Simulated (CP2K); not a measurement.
# PM3 run of AlGeH4F (SMILES [F][AlH][GeH3])

What is the vertical electron affinity of AlGeH4F at PM3? 

Program for the calculation: CP2K 2026.2.

3 further runs of the same task are left out: 3 set aside as unsound or not needed. Runs told in other sessions of the task aren't counted.

**1. The structure to begin with**

AlGeH4F has 7 atoms, charge 0, and is taken as a singlet. SMILES: `[F][AlH][GeH3]`. The coordinates come from a PBE0-D4/def2-TZVP relaxation.

Bond lengths: F1–Al2 1.652 Å, Al2–Ge3 2.469 Å, Al2–H4 1.581 Å, Ge3–H5 1.542 Å, Ge3–H6 1.538 Å, Ge3–H7 1.540 Å. Angles: F1–Al2–Ge3 116.9°, F1–Al2–H4 116.2°, Ge3–Al2–H4 126.9°, Al2–Ge3–H5 110.5°, Al2–Ge3–H6 112.6°, Al2–Ge3–H7 111.5°, H5–Ge3–H6 107.3°, H5–Ge3–H7 106.7°, H6–Ge3–H7 107.9°.

**2. The energy at PM3**

gas.inp

```
&FORCE_EVAL
 METHOD Quickstep
 &DFT
  &QS
   METHOD PM3
   EPS_DEFAULT 1.0E-10
   &SE
    &COULOMB
     CUTOFF [angstrom] 50
     RC_RANGE [angstrom] 0
    &END COULOMB
    &EXCHANGE
     CUTOFF [angstrom] 50
     RC_RANGE [angstrom] 0
    &END EXCHANGE
   &END SE
  &END QS
  &POISSON
   PERIODIC NONE
   POISSON_SOLVER ANALYTIC
  &END POISSON
  &SCF
   SCF_GUESS ATOMIC
   EPS_SCF 1.0E-06
   MAX_SCF 30
   &OT
    MINIMIZER DIIS
    PRECONDITIONER FULL_ALL
   &END OT
   &OUTER_SCF
    EPS_SCF 1.0E-06
    MAX_SCF 10
   &END OUTER_SCF
  &END SCF
  &PRINT
   &MOMENTS
    PERIODIC F
    REFERENCE COM
    MAX_MOMENT 1
   &END MOMENTS
   &MO_CUBES
    NLUMO 3
    NHOMO -1
    WRITE_CUBE F
   &END MO_CUBES
   &HIRSHFELD OFF
   &END HIRSHFELD
  &END PRINT
 &END DFT
 &SUBSYS
  &CELL
   ABC 16 16.5 14.5
   PERIODIC NONE
  &END CELL
  &COORD
   F      6.017350     7.148650     8.168100
   Al     7.527850     7.309350     7.518200
   Ge     8.447550     9.596750     7.386500
   H      8.223350     5.976550     7.029000
   H      8.115050    10.235650     6.023600
   H      7.882950    10.523450     8.476400
   H      9.982650     9.596650     7.513900
  &END COORD
 &END SUBSYS
&END FORCE_EVAL
&GLOBAL
 PROJECT_NAME gas
 RUN_TYPE ENERGY
 PRINT_LEVEL MEDIUM
&END GLOBAL
```

Command:

```console
$ OMP_NUM_THREADS=1 cp2k.psmp gas.inp > gas.out
```

Output:

```text
CP2K| version string:                                       CP2K version 2026.2
 CP2K| Input file name                                                   gas.inp

 GLOBAL| Basis set file name                                           BASIS_SET
 GLOBAL| Potential file name                                           POTENTIAL
 GLOBAL| Coordinate file name                                      __STD_INPUT__
 GLOBAL| Method name                                                        CP2K
 GLOBAL| Project name                                                        gas
 GLOBAL| Run type                                                         ENERGY
 GLOBAL| FFT library                                                       FFTW3
 GLOBAL| Diagonalization library                                       ScaLAPACK
 GLOBAL| Global print level                                               MEDIUM
 GLOBAL| Total number of message passing processes                             1
 GLOBAL| Number of threads for this process                                    1
 GLOBAL| CPU model name                                                  UNKNOWN

 CELL| Volume [angstrom^3]:                                          3828.000000
 CELL| Vector a [angstrom]:      16.000     0.000     0.000   |a| =    16.000000
 CELL| Vector b [angstrom]:       0.000    16.500     0.000   |b| =    16.500000
 CELL| Vector c [angstrom]:       0.000     0.000    14.500   |c| =    14.500000
 CELL| Angle (b,c), alpha [degree]:                                    90.000000
 CELL| Angle (a,c), beta  [degree]:                                    90.000000
 CELL| Angle (a,b), gamma [degree]:                                    90.000000
 CELL| Numerically orthorhombic:                                             YES
 CELL| Periodicity                                                          NONE

 GENERATE|  Preliminary Number of Bonds generated:                             0
 GENERATE|  Achieved consistency in connectivity generation.

                                   2008 - 2015

 SEMIEMPIRICAL|                             Coulomb Integral cutoff/taper values
 SEMIEMPIRICAL| Cutoff [a.u.]                                             94.486
 SEMIEMPIRICAL| Taper  [a.u.]                                             94.486
 SEMIEMPIRICAL| Range  [a.u.]                                              0.000

 SEMIEMPIRICAL|                            Exchange Integral cutoff/taper values
 SEMIEMPIRICAL| Cutoff [a.u.]                                             94.486
 SEMIEMPIRICAL| Taper  [a.u.]                                             94.486
 SEMIEMPIRICAL| Range  [a.u.]                                              0.000

 ATOMIC KIND INFORMATION

  1. Atomic kind: F                                     Number of atoms:       1

     Orbital Basis Set                                           Fluorine_STO-6G

       Number of orbital shell sets:                                           2
       Number of orbital shells:                                               2
       Number of primitive Cartesian functions:                               12
       Number of Cartesian basis functions:                                    4
       Number of spherical basis functions:                                    4
       Norm type:                                                              2

     AE Potential information for                                       Fluorine
       Gaussian exponent of the core charge distribution:               3.858025
       Electronic configuration (s p d ...):                       2   5   0   0

  2. Atomic kind: Al                                    Number of atoms:       1

     Orbital Basis Set                                          Aluminium_STO-6G

       Number of orbital shell sets:                                           2
       Number of orbital shells:                                               2
       Number of primitive Cartesian functions:                               12
       Number of Cartesian basis functions:                                    4
       Number of spherical basis functions:                                    4
       Norm type:                                                              2

     AE Potential information for                                      Aluminium
       Gaussian exponent of the core charge distribution:               1.436369
       Electronic configuration (s p d ...):                       2   1   0   0

  3. Atomic kind: Ge                                    Number of atoms:       1

     Orbital Basis Set                                          Germanium_STO-6G

       Number of orbital shell sets:                                           2
       Number of orbital shells:                                               2
       Number of primitive Cartesian functions:                               12
       Number of Cartesian basis functions:                                    4
       Number of spherical basis functions:                                    4
       Norm type:                                                              2

     AE Potential information for                                      Germanium
       Gaussian exponent of the core charge distribution:               1.343725
       Electronic configuration (s p d ...):                       2   2   0   0

  4. Atomic kind: H                                     Number of atoms:       4

     Orbital Basis Set                                           Hydrogen_STO-6G

       Number of orbital shell sets:                                           1
       Number of orbital shells:                                               1
       Number of primitive Cartesian functions:                                6
       Number of Cartesian basis functions:                                    1
       Number of spherical basis functions:                                    1
       Norm type:                                                              2

     AE Potential information for                                       Hydrogen
       Gaussian exponent of the core charge distribution:              12.500000
       Electronic configuration (s p d ...):                       1   0   0   0

 MOLECULE KIND INFORMATION

 All atoms are their own molecule, skipping detailed information

 TOTAL NUMBERS AND MAXIMUM NUMBERS

  Total number of            - Atomic kinds:                                   4
                             - Atoms:                                          7
                             - Shell sets:                                    10
                             - Shells:                                        10
                             - Primitive Cartesian functions:                 60
                             - Cartesian basis functions:                     16
                             - Spherical basis functions:                     16

  Maximum angular momentum of the orbital basis functions:                     1

 MODULE QUICKSTEP: ATOMIC COORDINATES IN ANGSTROM

   Atom Kind Element         X             Y             Z       Z(eff)     Mass
      1    1 F     9      6.017350      7.148650      8.168100   7.0000  18.9984
      2    2 Al   13      7.527850      7.309350      7.518200   3.0000  26.9815
      3    3 Ge   32      8.447550      9.596750      7.386500   4.0000  72.6400
      4    4 H     1      8.223350      5.976550      7.029000   1.0000   1.0079
      5    4 H     1      8.115050     10.235650      6.023600   1.0000   1.0079
      6    4 H     1      7.882950     10.523450      8.476400   1.0000   1.0079
      7    4 H     1      9.982650      9.596650      7.513900   1.0000   1.0079

 SCF PARAMETERS         Density guess:                                    ATOMIC
                        --------------------------------------------------------
                        max_scf:                                              30
                        max_scf_history:                                       0
                        max_diis:                                              4
                        --------------------------------------------------------
                        eps_scf:                                        1.00E-06
                        eps_scf_history:                                0.00E+00
                        eps_diis:                                       0.00E+00
                        eps_eigval:                                     1.00E-05
                        --------------------------------------------------------
                        level_shift [a.u.]:                             0.000000
                        --------------------------------------------------------
                        Outer loop SCF in use
                        No variables optimised in outer loop
                        eps_scf                                         1.00E-06
                        max_scf                                               10
                        No outer loop optimization
                        step_size                                       5.00E-01

 PW_GRID| Information for grid number                                          1
 PW_GRID| Cutoff [a.u.]                                                      1.0
 PW_GRID| spherical cutoff:                                                   NO
 PW_GRID|   Bounds   1             -7       7                Points:          15
 PW_GRID|   Bounds   2             -7       7                Points:          15
 PW_GRID|   Bounds   3             -7       7                Points:          15
 PW_GRID| Volume element (a.u.^3)   7.654         Volume (a.u.^3)     25832.6248
 PW_GRID| Grid span                                                    FULLSPACE

 POISSON| Solver                                                        ANALYTIC
 POISSON| Periodicity                                                       NONE

 Extrapolation method: initial_guess

 Number of electrons:                                                         18
 Number of occupied orbitals:                                                  9
 Number of molecular orbitals:                                                 9

 Number of orbital functions:                                                 16
 Number of independent orbital functions:                                     16

 SCF WAVEFUNCTION OPTIMIZATION

  ----------------------------------- OT ---------------------------------------
  Minimizer      : DIIS                : direct inversion
                                         in the iterative subspace
                                         using   7 DIIS vectors
                                         safer DIIS on
  Preconditioner : FULL_ALL            : diagonalization, state selective
  Precond_solver : DEFAULT
  stepsize       :    0.15000000                  energy_gap     :    0.08000000
  eps_taylor     :   0.10000E-15                  max_taylor     :             4
  ----------------------------------- OT ---------------------------------------

  Step     Update method      Time    Convergence         Total energy    Change
  ------------------------------------------------------------------------------
     1 OT DIIS     0.15E+00    0.0     0.55302956       -20.6271072748 -2.06E+01
     2 OT DIIS     0.15E+00    0.0     0.31987953       -21.4236706839 -7.97E-01
     3 OT DIIS     0.15E+00    0.0     0.25007274       -22.2137723578 -7.90E-01
     4 OT DIIS     0.15E+00    0.0     0.18459171       -22.5972312740 -3.83E-01
     5 OT DIIS     0.15E+00    0.0     0.16278437       -22.7324666769 -1.35E-01
     6 OT DIIS     0.15E+00    0.0     0.13656572       -22.9553897431 -2.23E-01
     7 OT DIIS     0.15E+00    0.0     0.07783073       -23.1300234816 -1.75E-01
     8 OT DIIS     0.15E+00    0.0     0.05699114       -23.1973019488 -6.73E-02
     9 OT DIIS     0.15E+00    0.0     0.05415703       -23.2274363542 -3.01E-02
    10 OT DIIS     0.15E+00    0.0     0.04939433       -23.2513181608 -2.39E-02
    11 OT DIIS     0.15E+00    0.0     0.03324555       -23.2704299333 -1.91E-02
    12 OT DIIS     0.15E+00    0.0     0.04698603       -23.2690978349  1.33E-03
    13 OT DIIS     0.15E+00    0.0     0.03235526       -23.2976714298 -2.86E-02
    14 OT DIIS     0.15E+00    0.0     0.02927099       -23.2989153875 -1.24E-03
    15 OT DIIS     0.15E+00    0.0     0.02914830       -23.3095558454 -1.06E-02
    16 OT SD       0.15E+00    0.0     0.02924993       -23.3195497758 -9.99E-03
    17 OT SD       0.15E+00    0.0     0.02945951       -23.3371224409 -1.76E-02
    18 OT SD       0.15E+00    0.0     0.03127739       -23.3534158494 -1.63E-02
    19 OT DIIS     0.15E+00    0.0     0.03807562       -23.3672536389 -1.38E-02
    20 OT DIIS     0.15E+00    0.0     0.03674127       -23.3778628580 -1.06E-02
    21 OT DIIS     0.15E+00    0.0     0.03093962       -23.3987056820 -2.08E-02
    22 OT DIIS     0.15E+00    0.0     0.03026297       -23.4123585349 -1.37E-02
    23 OT DIIS     0.15E+00    0.0     0.02211722       -23.4248609301 -1.25E-02
    24 OT DIIS     0.15E+00    0.0     0.06312134       -23.4339404652 -9.08E-03
    25 OT DIIS     0.15E+00    0.0     0.01705718       -23.4495367613 -1.56E-02
    26 OT DIIS     0.15E+00    0.0     0.02322815       -23.4430585132  6.48E-03
    27 OT DIIS     0.15E+00    0.0     0.01484037       -23.4534413614 -1.04E-02
    28 OT DIIS     0.15E+00    0.0     0.00984352       -23.4593563251 -5.91E-03
    29 OT DIIS     0.15E+00    0.0     0.00704756       -23.4615456656 -2.19E-03
    30 OT DIIS     0.15E+00    0.0     0.00628497       -23.4631499050 -1.60E-03

  Leaving inner SCF loop after reaching    30 steps.

  Core-core repulsion energy [eV]:                            543.76847092827416
  Core Hamiltonian energy [eV]:                             -1053.63773642373644
  Two-electron integral energy [eV]:                         -257.19102610561299
  Electronic energy [eV]:                                   -1182.23324947654305

  Total energy [eV]:                                         -638.46477854826878

  Atomic reference energy [eV]:                               637.87548937928227
  Heat of formation [kcal/mol]:                               -13.58933214491247

  outer SCF iter =    1 RMS gradient =   0.63E-02 energy =        -23.4631499050

  ----------------------------------- OT ---------------------------------------
  Minimizer      : DIIS                : direct inversion
                                         in the iterative subspace
                                         using   7 DIIS vectors
                                         safer DIIS on
  Preconditioner : FULL_ALL            : diagonalization, state selective
  Precond_solver : DEFAULT
  stepsize       :    0.15000000                  energy_gap     :    0.08000000
  eps_taylor     :   0.10000E-15                  max_taylor     :             4
  ----------------------------------- OT ---------------------------------------

  Step     Update method      Time    Convergence         Total energy    Change
  ------------------------------------------------------------------------------
     1 OT DIIS     0.15E+00    0.0     0.01203398       -23.4648604123 -1.71E-03
     2 OT DIIS     0.15E+00    0.0     0.00773543       -23.4674092651 -2.55E-03
     3 OT DIIS     0.15E+00    0.0     0.00256918       -23.4693045569 -1.90E-03
     4 OT DIIS     0.15E+00    0.0     0.00147551       -23.4695251308 -2.21E-04
     5 OT DIIS     0.15E+00    0.0     0.00057447       -23.4696253104 -1.00E-04
     6 OT DIIS     0.15E+00    0.0     0.00017958       -23.4696419118 -1.66E-05
     7 OT DIIS     0.15E+00    0.0     0.00008058       -23.4696433059 -1.39E-06
     8 OT DIIS     0.15E+00    0.0     0.00003212       -23.4696435622 -2.56E-07
     9 OT DIIS     0.15E+00    0.0     0.00001744       -23.4696435999 -3.77E-08
    10 OT DIIS     0.15E+00    0.0     0.00000773       -23.4696436132 -1.33E-08
    11 OT DIIS     0.15E+00    0.0     0.00000257       -23.4696436157 -2.55E-09
    12 OT DIIS     0.15E+00    0.0     0.00000114       -23.4696436159 -2.11E-10
    13 OT DIIS     0.15E+00    0.0     0.00000035       -23.4696436160 -4.92E-11

  *** SCF run converged in    13 steps ***

  Core-core repulsion energy [eV]:                            543.76847092827416
  Core Hamiltonian energy [eV]:                             -1053.45328222995226
  Two-electron integral energy [eV]:                         -257.91334021891271
  Electronic energy [eV]:                                   -1182.40995233940862

  Total energy [eV]:                                         -638.64148141113446

  Atomic reference energy [eV]:                               637.87548937928227
  Heat of formation [kcal/mol]:                               -17.66419728891108

  outer SCF iter =    2 RMS gradient =   0.35E-06 energy =        -23.4696436160
  outer SCF loop converged in   2 iterations or   43 steps

 POPULATION ANALYSIS

  # Atom   Element   Kind        Atomic population                    Net charge
       1      F         1                 7.262825                     -0.262825
       2      Al        2                 2.295795                      0.704205
       3      Ge        3                 3.950772                      0.049228
       4      H         4                 1.177472                     -0.177472
       5      H         4                 1.102318                     -0.102318
       6      H         4                 1.105081                     -0.105081
       7      H         4                 1.105738                     -0.105738
 # Total charge                          18.000000                     -0.000000

 SE_DIPOLE| Dipole type                                             non-periodic
 SE_DIPOLE| Moment [a.u.]          -0.09797301       0.48857031       0.10781394
 SE_DIPOLE| Moment [Debye]         -0.24902253       1.24182175       0.27403569
 SE_DIPOLE| Derivative [a.u.]       0.00000000       0.00000000       0.00000000

 *** WARNING in qs_scf_post_se.F:140 :: Printing of MO cube files not ***
 *** implemented for Semi-Empirical method.                           ***

 ENERGY| Total FORCE_EVAL ( QS ) energy [hartree]            -23.469643615984658

 MEMORY| Estimated peak process memory [MiB]                                 139

 -------------------------------------------------------------------------------
 ----                             MULTIGRID INFO                            ----
 -------------------------------------------------------------------------------
 total grid count     :          1806              cutoff [a.u.]            1.00

 -------------------------------------------------------------------------------
 -                                                                             -
 -                                T I M I N G                                  -
 -                                                                             -
 -------------------------------------------------------------------------------
 SUBROUTINE                       CALLS  ASD         SELF TIME        TOTAL TIME
                                MAXIMUM       AVERAGE  MAXIMUM  AVERAGE  MAXIMUM
 CP2K                                 1  1.0    0.003    0.003    0.369    0.369
 qs_energies                          1  2.0    0.000    0.000    0.363    0.363
 scf_env_do_scf                       1  3.0    0.000    0.000    0.360    0.360
 scf_env_do_scf_inner_loop           43  4.0    0.003    0.003    0.351    0.351
 qs_scf_new_mos                      43  5.0    0.000    0.000    0.322    0.322
 qs_scf_loop_do_ot                   43  6.0    0.000    0.000    0.321    0.321
 ot_scf_mini                         43  7.0    0.000    0.000    0.307    0.307
 dbcsr_multiply_generic            1035 10.3    0.017    0.017    0.282    0.282
 ot_mini                             43  8.0    0.000    0.000    0.219    0.219
 qs_ot_get_derivative                43  9.0    0.000    0.000    0.176    0.176
 make_m2s                          2070 11.3    0.008    0.008    0.117    0.117
 qs_ot_get_derivative_diag           29 10.0    0.000    0.000    0.083    0.083
 multiply_cannon                   1035 11.3    0.048    0.048    0.080    0.080
 qs_ot_get_p                         45  7.9    0.000    0.000    0.065    0.065
 make_images                       2070 12.3    0.023    0.023    0.063    0.063
 -------------------------------------------------------------------------------

 -------------------------------------------------------------------------------
```

It took 0.62 s on 1 thread of Arm Neoverse V1, shared host.

(Continued in part 2 of 2.)
